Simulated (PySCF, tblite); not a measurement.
# C₃H₇BF₂: geometry, infrared bands, NMR shifts and spin-spin couplings

Wanted: the infrared bands, NMR shifts and spin-spin couplings of C₃H₇BF₂ (`CCCB(F)F`), by calculation.

Programs: tblite 0.8.0 and PySCF 2.14.0, with density-fitted response routines of our own. Each step states its level of theory. These are calculated values for one molecule in the gas phase, unless marked as measured. Atoms are numbered from 0 throughout.

### Step 1. The molecule as given

13 atoms, charge 0, multiplicity 1; geometry from: force field or distance geometry start.

Bonds of the start (Å): C0–C1 1.51, C1–C2 1.53, C2–B3 1.58, B3–F4 1.43, B3–F5 1.45, C0–H6 1.11, C0–H7 1.10, C0–H8 1.11, C1–H9 1.13, C1–H10 1.11, C2–H11 1.12, C2–H12 1.11.

### Step 2. Optimising the geometry with GFN2-xTB

The job: settings as JSON, then the geometry in Å.

```
{"job": {"kind": "relax", "xc": "GFN2-xTB", "basis": "xTB"}, "charge": 0, "multiplicity": 1}
C     -1.759400     0.210800     0.487800
C     -0.259600     0.212300     0.674500
C      0.472300    -0.247200    -0.588100
B      2.043300    -0.236700    -0.399000
F      2.878800     0.590900    -1.212600
F      2.643400    -1.105400     0.597900
H     -2.262300     0.546300     1.422700
H     -2.122300    -0.801800     0.240700
H     -2.044300     0.911000    -0.325200
H     -0.010600    -0.481100     1.527100
H      0.070700     1.232600     0.958500
H      0.207600     0.439300    -1.426800
H      0.137900    -1.270600    -0.853800
```

The run is started by

```bash
OMP_NUM_THREADS=1 python probes_run.py task.json out
```

The driver reads the jobs from task.json and runs them one after another.

What it wrote:

```text
step      E/eV     max force
  0    -565.08396    3.596
  1    -565.47798    2.359
  2    -565.61138    2.500
  3    -565.66974    0.704
  4    -565.69080    0.378
  5    -565.70052    0.196
  6    -565.70256    0.118
  7    -565.70473    0.081
  8    -565.70537    0.085
  9    -565.70588    0.058
 10    -565.70618    0.047
 11    -565.70638    0.028
 12    -565.70645    0.021
 13    -565.70649    0.014
 14    -565.70652    0.013
 15    -565.70654    0.014
 16    -565.70658    0.016
 17    -565.70662    0.019
 18    -565.70667    0.022
 19    -565.70674    0.026
 20    -565.70682    0.024
 21    -565.70690    0.029
 22    -565.70697    0.030
 23    -565.70704    0.026
 24    -565.70711    0.023
 25    -565.70721    0.029
 26    -565.70734    0.033
 27    -565.70747    0.043
 28    -565.70762    0.047
 29    -565.70783    0.048
 30    -565.70819    0.057
 31    -565.70871    0.076
 32    -565.70922    0.060
 33    -565.70957    0.057
 34    -565.70974    0.097
 35    -565.71018    0.057
 36    -565.71065    0.086
 37    -565.71127    0.105
 38    -565.71170    0.098
 39    -565.71208    0.040
 40    -565.71230    0.124
 41    -565.71273    0.029
 42    -565.71310    0.030
 43    -565.71350    0.075
 44    -565.71364    0.042
 45    -565.71382    0.040
 46    -565.71419    0.061
 47    -565.71433    0.032
 48    -565.71450    0.030
 49    -565.71487    0.097
 50    -565.71516    0.047
 51    -565.71540    0.039
 52    -565.71559    0.094
 53    -565.71591    0.061
 54    -565.71603    0.046
 55    -565.71640    0.069
 56    -565.71665    0.032
 57    -565.71690    0.030
 58    -565.71704    0.034
 59    -565.71724    0.033
 60    -565.71745    0.030
 61    -565.71763    0.038
 62    -565.71775    0.031
 63    -565.71786    0.031
 64    -565.71802    0.040
 65    -565.71826    0.053
 66    -565.71858    0.061
 67    -565.71897    0.062
 68    -565.71946    0.063
 69    -565.72005    0.058
 70    -565.72060    0.060
 71    -565.72096    0.075
 72    -565.72118    0.068
 73    -565.72140    0.055
 74    -565.72180    0.055
 75    -565.72211    0.054
 76    -565.72238    0.058
 77    -565.72255    0.050
 78    -565.72273    0.051
 79    -565.72294    0.042
 80    -565.72311    0.091
 81    -565.72336    0.040
 82    -565.72355    0.044
 83    -565.72392    0.088
 84    -565.72411    0.053
 85    -565.72433    0.038
 86    -565.72459    0.093
 87    -565.72481    0.048
 88    -565.72509    0.035
 89    -565.72526    0.169
 90    -565.72568    0.041
 91    -565.72587    0.020
 92    -565.72596    0.081
 93    -565.72608    0.038
 94    -565.72617    0.016
 95    -565.72627    0.012
 96    -565.72630    0.013
 97    -565.72633    0.014
 98    -565.72634    0.007
```

Along the way: (not every step is listed)

```csv
step,energy from step 0 (eV),largest force (eV/Å)
0,0.0000,3.5964
1,-0.3940,2.3590
2,-0.5274,2.5000
3,-0.5858,0.7036
4,-0.6068,0.3776
5,-0.6166,0.1963
6,-0.6186,0.1178
7,-0.6208,0.0814
8,-0.6214,0.0848
16,-0.6226,0.0162
24,-0.6231,0.0234
32,-0.6253,0.0600
40,-0.6283,0.1242
48,-0.6305,0.0299
56,-0.6327,0.0323
64,-0.6341,0.0398
72,-0.6372,0.0677
80,-0.6391,0.0914
88,-0.6411,0.0348
93,-0.6421,0.0380
94,-0.6422,0.0164
95,-0.6423,0.0122
96,-0.6423,0.0127
97,-0.6424,0.0144
98,-0.6424,0.0068
```

Distances of close pairs at the start and the end, largest changes first:

```
  bond  before (Å)  after (Å)  change (Å)
 B3–F5       1.452      1.318      -0.134
 B3–F4       1.430      1.320      -0.110
 C1–H9       1.127      1.091      -0.036
 C0–H6       1.113      1.087      -0.026
 C0–H8       1.110      1.088      -0.022
C2–H11       1.116      1.094      -0.022
C1–H10       1.109      1.091      -0.018
 C0–H7       1.104      1.088      -0.016
```

The next job starts from the end point, and lists it.

### Step 3. Infrared spectrum with GFN2-xTB

The job: settings as JSON, then the geometry in Å.

```
{"job": {"kind": "ir", "xc": "GFN2-xTB", "basis": "xTB"}, "charge": 0, "multiplicity": 1}
C     -1.778837     0.182208     0.485578
C     -0.275734     0.127294     0.728436
C      0.496450    -0.136191    -0.570069
B      2.062058    -0.222135    -0.410035
F      2.868337    -0.418538    -1.436489
F      2.693983    -0.110349     0.740828
H     -2.308333     0.375886     1.415068
H     -2.135660    -0.761021     0.077767
H     -2.022910     0.973112    -0.220351
H     -0.049059    -0.660534     1.448750
H      0.059236     1.071851     1.160371
H      0.252241     0.644652    -1.296574
H      0.133840    -1.065747    -1.019600
```

What it wrote:

```text
mode    cm-1     km/mol
  1      30.5      0.80
  2      84.2      2.08
  3     126.7      1.08
  4     234.6      0.08
  5     313.5      2.88
  6     368.0      7.39
  7     401.7     24.18
  8     489.1     19.24
  9     741.4     82.36
 10     769.3      0.23
 11     845.7     12.86
 12     950.1      5.26
 13    1006.9     28.70
 14    1081.9      0.93
 15    1122.5      2.34
 16    1213.4     10.23
 17    1214.3    124.31
 18    1271.7      0.57
 19    1277.0    417.38
 20    1290.3    246.80
 21    1357.4     60.96
 22    1416.8      2.67
 23    1455.0      8.03
 24    1496.0      0.27
 25    1502.8      3.86
 26    1505.0      2.15
 27    2943.8     13.51
 28    2969.9     12.89
 29    2984.8     37.04
 30    2998.3     28.23
 31    3032.5     54.83
 32    3036.4     44.92
 33    3044.0     32.09
```

The strongest bands and the atoms that carry them (share of the mass-weighted mode):

```
cm⁻¹  km/mol                                  atoms
 741    82.4  H11 18 %, H12 18 %, H9 16 %, H10 16 %
1214   124.3             B3 30 %, H11 26 %, F4 13 %
1277   417.4                       B3 72 %, F5 22 %
1290   246.8                       B3 35 %, C2 14 %
1357    61.0    C1 23 %, H9 21 %, H10 21 %, C2 13 %
2985    37.0                      H10 45 %, H9 42 %
3032    54.8                       H8 50 %, H7 39 %
3036    44.9                       H7 48 %, H8 38 %
```

### Step 4. Shielding tensors: PBE0/pcSseg-1

Settings changed since step 3:

```diff
@@ -1,2 +1,2 @@
-{"job": {"kind": "ir", "xc": "GFN2-xTB", "basis": "xTB"}, "charge": 0, "multiplicity": 1}
+{"job": {"kind": "nmr", "xc": "PBE0", "basis": "pcSseg-1"}, "charge": 0, "multiplicity": 1}
 C     -1.778837     0.182208     0.485578
```

Method: GIAO PBE0/pcSseg-1 NMR shielding, non-relativistic, gas phase.

What it wrote:

```text
coarse grid: 10856 points
cycle   1  E = -342.6783314835  dE =  4.910e-01  |g| = 6.618e-01  |ddm| = 2.963e+00
cycle   2  E = -342.6344077179  dE =  4.392e-02  |g| = 8.815e-01  |ddm| = 8.337e-01
cycle   3  E = -342.7572235990  dE = -1.228e-01  |g| = 5.524e-02  |ddm| = 4.539e-01
cycle   4  E = -342.7577777282  dE = -5.541e-04  |g| = 2.363e-02  |ddm| = 5.139e-02
cycle   5  E = -342.7578984920  dE = -1.208e-04  |g| = 3.486e-03  |ddm| = 1.838e-02
cycle   6  E = -342.7579011437  dE = -2.652e-06  |g| = 9.250e-04  |ddm| = 3.706e-03
final grid: 105648 points
cycle   7  E = -342.8023194431  dE = -5.870e-05  |g| = 7.524e-03  |ddm| = 2.134e-02
cycle   8  E = -342.8023151305  dE =  4.313e-06  |g| = 8.593e-03  |ddm| = 1.213e-02
cycle   9  E = -342.8023335807  dE = -1.845e-05  |g| = 3.713e-04  |ddm| = 6.454e-03
cycle  10  E = -342.8023336040  dE = -2.330e-08  |g| = 1.659e-04  |ddm| = 4.029e-04
cycle  11  E = -342.8023336083  dE = -4.289e-09  |g| = 5.326e-05  |ddm| = 1.106e-04
cycle  12  E = -342.8023336087  dE = -4.460e-10  |g| = 1.247e-05  |ddm| = 3.536e-05
converged SCF energy = -342.8023336087

GIAO shielding tensors (ppm)
atom      isotropic    diamagn.    paramagn.     s11        s22        s33       span
  0 C      167.633     246.736     -79.103    154.960    160.608    187.331     32.371
  1 C      166.195     247.843     -81.648    158.848    167.582    172.155     13.307
  2 C      168.402     254.801     -86.399    156.357    157.247    191.603     35.247
  3 B       71.361     192.419    -121.059     43.217     79.301     91.566     48.349
  4 F      238.434     466.265    -227.830     60.175    293.057    362.071    301.896
  5 F      240.623     469.153    -228.530     53.206    291.659    377.003    323.796
  6 H       30.387      28.765       1.621     25.684     27.664     37.812     12.128
  7 H       30.855      30.042       0.813     26.978     28.933     36.653      9.675
  8 H       30.856      30.063       0.793     26.962     28.962     36.642      9.680
  9 H       30.282      31.763      -1.482     25.021     30.075     35.748     10.727
 10 H       30.301      31.782      -1.481     25.076     30.042     35.784     10.708
 11 H       30.724      32.133      -1.409     26.403     30.076     35.692      9.289
 12 H       30.737      32.087      -1.350     26.439     30.081     35.692      9.252
```

Run time: 22 s. Hardware: 1 thread of Arm Neoverse N1, shared host; peak memory 0.64 GiB.

The references, computed at this level on geometries of the same kind, shield at (ppm): 1H TMS 31.72, 13C TMS 186.9, 19F CFCl3 170.9, 11B BF3·OEt2 100.1. Their shielding less the atom's gives the shift. The references are single molecules in the gas phase, so shifts against H2O, NH3, PH3, H3PO4 or CFCl3 are not on the usual liquid scales and can be off by tens of ppm. Atoms listed in one row are averaged.

| atoms | environment | σ (ppm) | δ (ppm) | δ scaled to CDCl3 |
| --- | --- | --- | --- | --- |
| C1 | sp3 CH2 | 166.2 | 20.7 | 18.3 |
| C0 | methyl carbon | 167.6 | 19.3 | 16.9 |
| C2 | sp3 CH2 bonded to B | 168.4 | 18.5 | 16.2 |
| H9, H10 | hydrogen on an sp3 CH2 | 30.29 | 1.43 | 1.45 |
| H6, H7, H8 | hydrogen on a methyl carbon | 30.70 | 1.02 | 1.06 |
| H11, H12 | hydrogen on an sp3 CH2 bonded to B | 30.73 | 0.99 | 1.04 |
| B3 | boron bonded to C, 2 F | 71.4 | 28.7 | – |
| F4, F5 | fluorine bonded to B | 239.5 | -68.6 | – |

The scaled column applies a straight-line fit of computed shieldings to shifts measured in CDCl3, and one for carbons that bear F (root-mean-square error 0.16 ppm for H, 1.9 ppm for C).

Charges from the same density, by scheme (e):

| atoms | Mulliken | IAO | Hirshfeld | ESP fit |
| --- | --- | --- | --- | --- |
| C0 | -0.27 | -0.42 | -0.12 | -0.39 |
| C1 | -0.28 | -0.24 | -0.07 | 0.45 |
| C2 | -0.50 | -0.46 | -0.15 | -0.55 |
| B3 | 0.76 | 0.74 | 0.32 | 0.84 |
| F4, F5 | -0.29 | -0.32 | -0.14 | -0.34 |

Mayer bond orders: C0–C1 1.06, C1–C2 1.01, C2–B3 0.99, B3–F4 1.12, B3–F5 1.12.

### Step 5. Spin-spin couplings: B3LYP/pcJ-1

Settings changed since step 4:

```diff
@@ -1,2 +1,2 @@
-{"job": {"kind": "nmr", "xc": "PBE0", "basis": "pcSseg-1"}, "charge": 0, "multiplicity": 1}
+{"job": {"kind": "j", "xc": "B3LYP", "basis": "pcJ-1"}, "charge": 0, "multiplicity": 1}
 C     -1.778837     0.182208     0.485578
```

With the program's defaults for keys left out, this is: B3LYP/pcJ-1 indirect spin-spin coupling, non-relativistic, gas phase.

What it wrote:

```text
coarse grid: 10856 points
cycle   1  E = -343.0815955238  dE =  4.349e-01  |g| = 7.430e-01  |ddm| = 2.732e+00
cycle   2  E = -342.9999129561  dE =  8.168e-02  |g| = 1.069e+00  |ddm| = 9.759e-01
cycle   3  E = -343.1796311027  dE = -1.797e-01  |g| = 7.045e-02  |ddm| = 5.480e-01
cycle   4  E = -343.1803972344  dE = -7.661e-04  |g| = 3.848e-02  |ddm| = 6.800e-02
cycle   5  E = -343.1807024591  dE = -3.052e-04  |g| = 4.703e-03  |ddm| = 2.701e-02
cycle   6  E = -343.1807070253  dE = -4.566e-06  |g| = 1.331e-03  |ddm| = 4.875e-03
final grid: 105648 points
cycle   7  E = -343.2281298370  dE = -1.720e-04  |g| = 6.944e-03  |ddm| = 1.917e-02
cycle   8  E = -343.2281236375  dE =  6.199e-06  |g| = 8.425e-03  |ddm| = 1.081e-02
cycle   9  E = -343.2281410203  dE = -1.738e-05  |g| = 4.271e-04  |ddm| = 6.128e-03
cycle  10  E = -343.2281410355  dE = -1.518e-08  |g| = 3.291e-04  |ddm| = 3.934e-04
cycle  11  E = -343.2281410510  dE = -1.552e-08  |g| = 6.246e-05  |ddm| = 1.745e-04
cycle  12  E = -343.2281410515  dE = -5.150e-10  |g| = 1.702e-05  |ddm| = 3.975e-05
converged SCF energy = -343.2281410515

Indirect spin-spin couplings (Hz)
  i      j    bonds     total        FC       PSO       DSO        SD
  0 C    1 C    1     34.304    34.387    -0.253     0.170         -
  0 C    2 C    2     -0.794    -0.535    -0.266     0.006         -
  0 C    3 B    3      7.832     7.723     0.104    -0.038     0.045
  0 C    4 F    4      2.885     2.239     0.600    -0.197     0.242
  0 C    5 F    4     -0.830    -0.761     0.107    -0.177     0.000
  0 C    6 H    1    130.858   129.035     1.245     0.578         -
  0 C    7 H    1    131.692   129.856     1.224     0.612         -
  0 C    8 H    1    131.685   129.849     1.223     0.612         -
  0 C    9 H    2     -3.040    -3.024     0.194    -0.209         -
  0 C   10 H    2     -3.066    -3.051     0.193    -0.209         -
  0 C   11 H    3      3.235     3.247    -0.040     0.027         -
  0 C   12 H    3      3.412     3.423    -0.043     0.032         -
  1 C    2 C    1     32.257    32.199    -0.152     0.209         -
  1 C    3 B    2     -1.217    -1.180    -0.089     0.079    -0.027
  1 C    4 F    3      5.852     5.561     0.451    -0.250     0.090
  1 C    5 F    3     -0.676     0.122    -0.874     0.084    -0.008
  1 C    6 H    2     -2.845    -2.855     0.213    -0.203         -
  1 C    7 H    2     -4.097    -4.131     0.225    -0.190         -
  1 C    8 H    2     -4.135    -4.170     0.225    -0.189         -
  1 C    9 H    1    134.182   132.451     0.864     0.867         -
  1 C   10 H    1    133.957   132.220     0.871     0.866         -
  1 C   11 H    2     -4.292    -4.380     0.183    -0.094         -
  1 C   12 H    2     -4.396    -4.486     0.183    -0.093         -
  2 C    3 B    1     82.663    83.646    -1.700     0.378     0.339
  2 C    4 F    2     26.483    32.745    -6.790    -0.066     0.595
  2 C    5 F    2     28.518    33.336    -5.673    -0.074     0.928
  2 C    6 H    3     11.988    12.037     0.366    -0.416         -
  2 C    7 H    3      2.920     2.936    -0.046     0.031         -
  2 C    8 H    3      3.003     3.017    -0.049     0.036         -
  2 C    9 H    2     -2.655    -2.701     0.133    -0.087         -
  2 C   10 H    2     -2.621    -2.664     0.130    -0.087         -
  2 C   11 H    1    124.222   121.985     1.351     0.886         -
  2 C   12 H    1    123.672   121.421     1.364     0.887         -
  3 B    4 F    1   -138.374   -86.132   -53.603     0.945     0.415
  3 B    5 F    1   -137.244   -84.596   -54.092     0.967     0.477
  3 B    6 H    4      2.431     2.402     0.267    -0.245     0.007
  3 B    9 H    3      1.909     1.986    -0.298     0.236    -0.015
  3 B   10 H    3      1.809     1.878    -0.287     0.233    -0.015
  3 B   11 H    2     -6.418    -6.544    -0.236     0.219     0.142
  3 B   12 H    2     -6.437    -6.583    -0.229     0.226     0.150
  4 F    5 F    2   -209.172    60.099  -273.692    -0.982     5.403
  4 F    6 H    5      3.334     3.185     1.012    -0.911     0.048
  4 F    7 H    5      0.192     0.058     0.719    -0.596     0.011
  4 F    8 H    5      0.206     0.067     0.715    -0.587     0.012
  4 F    9 H    4     -1.168    -0.823     0.751    -0.975    -0.121
  4 F   10 H    4     -1.105    -0.802     0.764    -0.950    -0.117
  4 F   11 H    3     -1.225    -0.727    -0.387    -0.264     0.154
  4 F   12 H    3     -1.149    -0.774    -0.271    -0.300     0.195
  5 F    6 H    5      0.254     0.353     0.519    -0.621     0.003
  5 F    7 H    5      0.478     0.513     0.687    -0.715    -0.007
  5 F    8 H    5      0.586     0.611     0.715    -0.735    -0.005
  5 F    9 H    4     -0.342     0.394    -1.188     0.643    -0.192
  5 F   10 H    4     -0.415     0.268    -1.080     0.579    -0.182
  5 F   11 H    3      7.959     7.856     1.169    -1.369     0.303
  5 F   12 H    3      7.281     7.087     1.181    -1.324     0.337
  6 H    7 H    2    -13.486   -13.573     2.863    -2.776         -
  6 H    8 H    2    -13.451   -13.538     2.866    -2.779         -
  6 H    9 H    3      3.486     3.599     0.382    -0.496         -
  6 H   10 H    3      3.605     3.718     0.366    -0.479         -
  6 H   11 H    4     -0.189    -0.106     1.410    -1.493         -
  6 H   12 H    4     -0.159    -0.076     1.419    -1.501         -
  7 H    8 H    2    -13.013   -13.115     2.781    -2.680         -
  7 H    9 H    3      4.239     4.343     0.405    -0.508         -
  7 H   10 H    3     15.203    15.309     2.764    -2.870         -
  7 H   11 H    4     -0.268    -0.168     0.370    -0.470         -
  7 H   12 H    4     -0.175    -0.218    -1.356     1.398         -
  8 H    9 H    3     15.243    15.349     2.762    -2.868         -
  8 H   10 H    3      4.129     4.234     0.417    -0.522         -
  8 H   11 H    4     -0.178    -0.221    -1.358     1.402         -
  8 H   12 H    4     -0.262    -0.164     0.329    -0.427         -
  9 H   10 H    2    -13.538   -13.702     2.213    -2.048         -
  9 H   11 H    3     14.953    15.022     2.648    -2.717         -
  9 H   12 H    3      3.873     3.942     0.268    -0.337         -
 10 H   11 H    3      4.047     4.115     0.242    -0.311         -
 10 H   12 H    3     15.002    15.072     2.648    -2.718         -
 11 H   12 H    2    -20.273   -20.530     2.011    -1.754         -
```

Run time: 68 s. Hardware: 1 thread of Arm Neoverse N1, shared host; peak memory 0.91 GiB.

Couplings of 1 Hz or more, nine at most for each number of bonds, with means over like pairs (isotopes 11B, 13C, 19F, 1H):

```csv
pair,bonds,J (Hz),Fermi contact (Hz),dihedral (°)
B3–F4,1,-137.8,-85.4,–
C1–H9,1,134.1,132.3,–
C0–H6,1,131.4,129.6,–
C2–H11,1,123.9,121.7,–
C2–B3,1,82.7,83.6,–
C0–C1,1,34.3,34.4,–
C1–C2,1,32.3,32.2,–
F4–F5,2,-209.2,60.1,–
C2–F4,2,27.5,33.0,–
H11–H12,2,-20.3,-20.5,–
H9–H10,2,-13.5,-13.7,–
H6–H7,2,-13.3,-13.4,–
B3–H11,2,-6.4,-6.6,–
C1–H11,2,-4.3,-4.4,–
C1–H6,2,-3.7,-3.7,–
C0–H9,2,-3.1,-3.0,–
H9–H11,3,15.0,15.0,179
C0–B3,3,7.8,7.7,-179
H6–H9,3,7.7,7.8,–
C2–H6,3,6.0,6.0,–
H9–H12,3,4.0,4.0,65
C0–H11,3,3.3,3.3,57
F4–H11,3,3.2,3.4,–
C1–F4,3,2.6,2.8,–
B3–H9,3,1.9,1.9,-58
C0–F4,4,1.0,0.7,–
```

Where two rows join the same classes of atoms, they are the two kinds of pair (J and J′ of an AA′XX′ pattern), each a mean over its own pairs alone.

The spin-dipole term was solved for some atoms only; pairs without it lack that part.

Quadrupole couplings from the field gradients of the same density:

```
atom  isotope  eQq/h (MHz)     η
  B3      11B        3.346  0.73
```

Joined with the shifts from before (PBE0/pcSseg-1, unscaled), the couplings predict the line list below for 400 MHz. Couplings to quadrupolar nuclei are left out.

1H NMR δ 1.43 (sext, J = 7.6 Hz, 2H), 1.02 (t, J = 7.7 Hz, 3H), 0.99 (tt, J = 7.6, 3.2 Hz, 2H). The letters are first-order; like nuclei with unlike couplings give more lines.

### Step 6. Summary of results

```
                                                                 quantity                     value
                                strongest single infrared mode (GFN2-xTB)     1277 cm⁻¹, 417 km/mol
                                             zero-point energy (GFN2-xTB)             63.7 kcal/mol
                                   13C shifts against TMS (PBE0/pcSseg-1)      20.7, 19.3, 18.5 ppm
   1H shifts against TMS (PBE0/pcSseg-1, means over atoms taken as alike)      1.43, 1.02, 0.99 ppm
                              11B shifts against BF3·OEt2 (PBE0/pcSseg-1)                  28.7 ppm
19F shifts against CFCl3 (PBE0/pcSseg-1, means over atoms taken as alike)                 -68.6 ppm
                              largest coupling of the table (B3LYP/pcJ-1)  2J(F,F) F4–F5, -209.2 Hz
```

The optimisation took 98 steps and gained 0.642 eV; among the close pairs (by a distance rule), B3–F5 changed most, from 1.452 to 1.318 Å. All 33 modes are real, so the xTB geometry is a minimum. The strongest single mode, at 1277 cm⁻¹, moves mainly B3. GFN2-xTB is a fitted tight-binding method: band positions and strengths are rough. Its intensities can rank the bands wrongly. At PBE0/pcSseg-1: The largest span, 313 ppm, is at F4, F5, where the paramagnetic term is -228 ppm. Of the pairs tabulated at B3LYP/pcJ-1, F4–F5 couples most strongly (-209.2 Hz; Fermi contact 60.1 Hz). Couplings across rotatable bonds belong to this one conformer; where others are populated, the observed values are averages, and the simulated multiplets take (2 J gauche + J anti)/3 across rotating chain bonds. Density functionals describe couplings to fluorine poorly, F–F couplings above all, so those rows are rough.
